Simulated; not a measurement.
# GdRh: the cost of one run

Computed with an electronic-structure code (DFT PBE+U, scalar-relativistic, plane waves, PAW, unless a step's input says otherwise).

### 1 Starting point

It takes space group Pm-3m (No. 221, cubic). The conventional cell has a = 3.474 Å, b = 3.474 Å, c = 3.474 Å, α = 90.00°, β = 90.00°, γ = 90.00°. Gd (site symmetry m-3m) has 8 Rh at 3.01 Å as nearest neighbours. Rh (site symmetry m-3m) is surrounded by 8 Gd at 3.01 Å.

Coordinates:

```cif
data_structure
_symmetry_space_group_name_H-M 'P 1'
_symmetry_Int_Tables_number 1
_cell_length_a 3.4744
_cell_length_b 3.4744
_cell_length_c 3.4744
_cell_angle_alpha 90.000
_cell_angle_beta 90.000
_cell_angle_gamma 90.000
_cell_volume 41.94
loop_
_atom_site_label
_atom_site_type_symbol
_atom_site_fract_x
_atom_site_fract_y
_atom_site_fract_z
_atom_site_occupancy
Gd1 Gd 0.00000 0.00000 0.00000 1
Rh1 Rh 0.50000 0.50000 0.50000 1
```

It is the result of an earlier relaxation at this level (volume 20.97 Å³/atom; gap on the mesh: none (metal), site moments up to 7.1 μB).

### 2 Seeding the f shells in the cell of the plane

Contents of input.yaml:

```yaml
crystal:
  lattice:
    - [3.4743844568, 0.0, 0.0]
    - [0.0, 3.4743844568, 0.0]
    - [0.0, 0.0, 3.4743844568]
  atoms:
    - { symbol: Gd, position: [0.0, 0.0, 0.0], spin: 7.78 }
    - { symbol: Rh, position: [0.5, 0.5, 0.5], spin: -0.16 }
basis:
  ecutwfc: 420
kpoints:
  mp_grid: { grid: [5, 5, 5] }
hamiltonian:
  xc: pbe
  hubbard: { sites: [{ species: Gd, l: f, u_eff: 6.0 }] }
scf:
  occupations: { method: gaussian, width: 0.1 }
output:
  forces: true
  stress: true
  eigenvalues: true
  hubbard: { sites: [{ species: Gd, l: f }] }
  populations: true
magnetization:
  spin_polarized: true
```

Command:

```
> dft run input.yaml --threads 4 --pin off --max-ram 10240MiB --backend cpu --events-out ev --progress --plain --runs-dir out
```

**Question.** How long does this run take on 4 threads of Intel Xeon Platinum 8488C (Sapphire Rapids), shared host, and how much memory does it need?

About 1.3 s, with a peak of 0.47 GiB.
